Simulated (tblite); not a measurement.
# C3H7AlS (SMILES C=C(C)[S][AlH2]) at IPEA1-xTB

Aim: the solvation energy at fixed shape (ALPB, toluene) of C3H7AlS at IPEA1-xTB, from 2 runs. Input form: a Python script.

Program for the calculation: tblite 0.8.0.

3 further runs of the same task are left out: 3 set aside as unsound or not needed.

### Step 1. The system as given

C3H7AlS: 12 atoms, total charge 0, spin state singlet. As SMILES, `C=C(C)[S][AlH2]`. The shape comes from GFN2-xTB, which is rough for such elements, and wasn't checked as a minimum. This is one conformer, not always the lowest.

Bond lengths: C1–C2 1.341 Å, C2–C3 1.487 Å, C2–S4 1.785 Å, S4–Al5 2.214 Å, C1–H6 1.079 Å, C1–H7 1.089 Å, C3–H8 1.087 Å, C3–H9 1.089 Å, C3–H10 1.090 Å, Al5–H11 1.536 Å, Al5–H12 1.536 Å. Some angles: C1–C2–C3 123.8°, C1–C2–S4 121.5°, C3–C2–S4 114.7°, C2–S4–Al5 77.5°, C2–C1–H6 121.1°, C2–C1–H7 121.9°, C2–C3–H8 111.3°, C2–C3–H9 109.3°, C2–C3–H10 109.6°, S4–Al5–H11 123.8°.

### Step 2. A calculation of the kind “dissociation” at IPEA1-xTB

File input.xyz:

```xyz
12

C     -0.607920     0.344250     0.961350
C      0.208810     0.511460    -0.088490
C      1.681590     0.683540     0.029360
S     -0.407040     0.475770    -1.763910
Al    -1.484200    -1.213430    -0.821520
H     -0.229280     0.368600     1.971010
H     -1.691410     0.380010     0.858990
H      1.984010     0.798470     1.067590
H      1.989470     1.558060    -0.542770
H      2.187140    -0.181100    -0.401760
H     -3.006860    -1.251550    -0.622940
H     -0.624330    -2.474090    -0.646930
```

File xtb_job.py:

```python
import json
import numpy as np
from tblite.interface import Calculator
from tblite.interface import symbols_to_numbers

symbols = list(map(str, np.loadtxt("input.xyz", skiprows=2, usecols=0, dtype=str, ndmin=1)))
numbers = np.array(symbols_to_numbers(symbols))
positions = np.loadtxt("input.xyz", skiprows=2, usecols=(1, 2, 3), ndmin=2) / 0.52917721

def run(atoms, charge, uhf):
    tb = Calculator("IPEA1-xTB", numbers[atoms], positions[atoms], charge=charge, uhf=uhf)
    tb.set("verbosity", 0)
    tb.add("spin-polarization", 1.0)
    return tb.singlepoint()

sp = run(list(range(len(numbers))), 0, 0)
a, b = [0, 1, 2, 3, 4, 5, 6, 7, 8, 9, 10], [11]  # atoms on either side of the bond
channels = [[0, 1, 0, 1], [1, 0, -1, 0]]  # charge and unpaired electrons of a, then of b
print(f"whole molecule: E = {sp.get('energy'):.8f} Eh")
print("fragment a:", " ".join(symbols[i] for i in a), "  fragment b:", " ".join(symbols[i] for i in b))
de = []
for qa, na, qb, nb in channels:
    ea, eb = run(a, qa, na).get("energy"), run(b, qb, nb).get("energy")
    de.append(float(ea + eb - sp.get("energy")))
    print(f"a({qa:+d}, {na}) + b({qb:+d}, {nb}): E(a) = {ea:.6f}, E(b) = {eb:.6f} Eh, snapping energy {de[-1] * 627.5095:.3f} kcal/mol")
out = {k: np.asarray(sp.get(k)).tolist() for k in ("energy", "gradient", "charges", "dipole", "orbital-energies", "orbital-occupations")}
out.update(symbols=symbols, positions=(positions * 0.529177210903).tolist(), snap=de)
json.dump(out, open("results.json", "w"))
```

The run is started by

```console
$ python xtb_job.py
```

What it wrote:

```text
whole molecule: E = -16.24935994 Eh
fragment a: C C C S Al H H H H H H   fragment b: H
a(+0, 1) + b(+0, 1): E(a) = -15.621820, E(b) = -0.422487 Eh, snapping energy 128.673 kcal/mol
a(+1, 0) + b(-1, 0): E(a) = -15.212299, E(b) = -0.620929 Eh, snapping energy 261.127 kcal/mol
```

It took 0.58 s on 1 thread of Intel Xeon at 2.50GHz (Skylake/Cascade Lake), shared host; peak memory 0.069 GiB.

### Step 3. A calculation of the kind “dissociation” at IPEA1-xTB (ALPB toluene)

File calc.py:

```python
import json
import numpy as np
from tblite.interface import Calculator

symbols = ["C", "C", "C", "S", "Al", "H", "H", "H", "H", "H", "H", "H"]
numbers = np.array([6, 6, 6, 16, 13, 1, 1, 1, 1, 1, 1, 1])
positions = np.array([  # bohr
    [-1.148802, 0.650538, 1.816688],
    [0.394594, 0.966519, -0.167222],
    [3.177745, 1.291703, 0.055482],
    [-0.769194, 0.899075, -3.333307],
    [-2.804732, -2.293050, -1.552448],
    [-0.433276, 0.696553, 3.724669],
    [-3.196302, 0.718115, 1.623256],
    [3.749236, 1.508890, 2.017453],
    [3.759553, 2.944307, -1.025687],
    [4.133096, -0.342229, -0.759216],
    [-5.682142, -2.365087, -1.177186],
    [-1.179813, -4.675353, -1.222521],
])

def run(atoms, charge, uhf):
    calc = Calculator("IPEA1-xTB", numbers[atoms], positions[atoms], charge=charge, uhf=uhf)
    calc.set("verbosity", 0)
    calc.add("spin-polarization", 1.0)
    calc.add("alpb-solvation", "toluene")
    return calc.singlepoint()

wfn = run(list(range(len(numbers))), 0, 0)
a, b = [1, 2, 3, 4, 7, 8, 9, 10, 11], [0, 5, 6]  # atoms on either side of the bond
channels = [[0, 0, 0, 0], [1, 1, -1, 1], [-1, 1, 1, 1]]  # charge and unpaired electrons of a, then of b
print(f"whole molecule: E = {wfn.get('energy'):.8f} Eh")
print("fragment a:", " ".join(symbols[i] for i in a), "  fragment b:", " ".join(symbols[i] for i in b))
de = []
for qa, na, qb, nb in channels:
    ea, eb = run(a, qa, na).get("energy"), run(b, qb, nb).get("energy")
    de.append(float(ea + eb - wfn.get("energy")))
    print(f"a({qa:+d}, {na}) + b({qb:+d}, {nb}): E(a) = {ea:.6f}, E(b) = {eb:.6f} Eh, snapping energy {de[-1] * 27.211386:.3f} eV")
out = {k: np.asarray(wfn.get(k)).tolist() for k in ("energy", "gradient", "charges", "dipole", "orbital-energies", "orbital-occupations")}
out.update(symbols=symbols, positions=(positions * 0.529177210903).tolist(), snap=de)
json.dump(out, open("results.json", "w"))
```

The run is started by

```console
$ python calc.py
```

What it wrote:

```text
whole molecule: E = -16.25910371 Eh
fragment a: C C S Al H H H H H   fragment b: C H H
a(+0, 0) + b(+0, 0): E(a) = -12.608614, E(b) = -3.293169 Eh, snapping energy 9.723 eV
a(+1, 1) + b(-1, 1): E(a) = -12.175758, E(b) = -3.541282 Eh, snapping energy 14.750 eV
a(-1, 1) + b(+1, 1): E(a) = -12.884532, E(b) = -2.782852 Eh, snapping energy 16.102 eV
```

It took 0.78 s on 1 thread of Intel Xeon at 2.50GHz (Skylake/Cascade Lake), shared host; peak memory 0.069 GiB.

### Step 4. What came out

Level: IPEA1-xTB.

```
                                        quantity         value
                         gas phase: total energy  -16.24936 Eh
                        gas phase: dipole moment        2.95 D
                          gas phase: HOMO energy     -11.00 eV
                          gas phase: LUMO energy      -6.24 eV
                        gas phase: HOMO–LUMO gap       4.76 eV
             gas phase: largest force on an atom    0.710 eV/Å
                     ALPB, toluene: total energy  -16.25910 Eh
                    ALPB, toluene: dipole moment        3.12 D
                      ALPB, toluene: HOMO energy     -11.03 eV
                      ALPB, toluene: LUMO energy      -6.20 eV
                    ALPB, toluene: HOMO–LUMO gap       4.83 eV
         ALPB, toluene: largest force on an atom    0.695 eV/Å
energy change from gas to solvent at fixed shape     -0.265 eV
```

What this shows: The solvent model (ALPB, toluene) lowers the energy by 0.27 eV (−25.6 kJ/mol) at the same shape. The largest force (ALPB, toluene) is 0.70 eV/Å: the shape isn't a stationary point for this species at this level. The largest force (gas phase) is 0.71 eV/Å: the shape isn't a stationary point for this species at this level. Mulliken charges (gas phase) run from -0.21 on S4 to +0.23 on Al5.
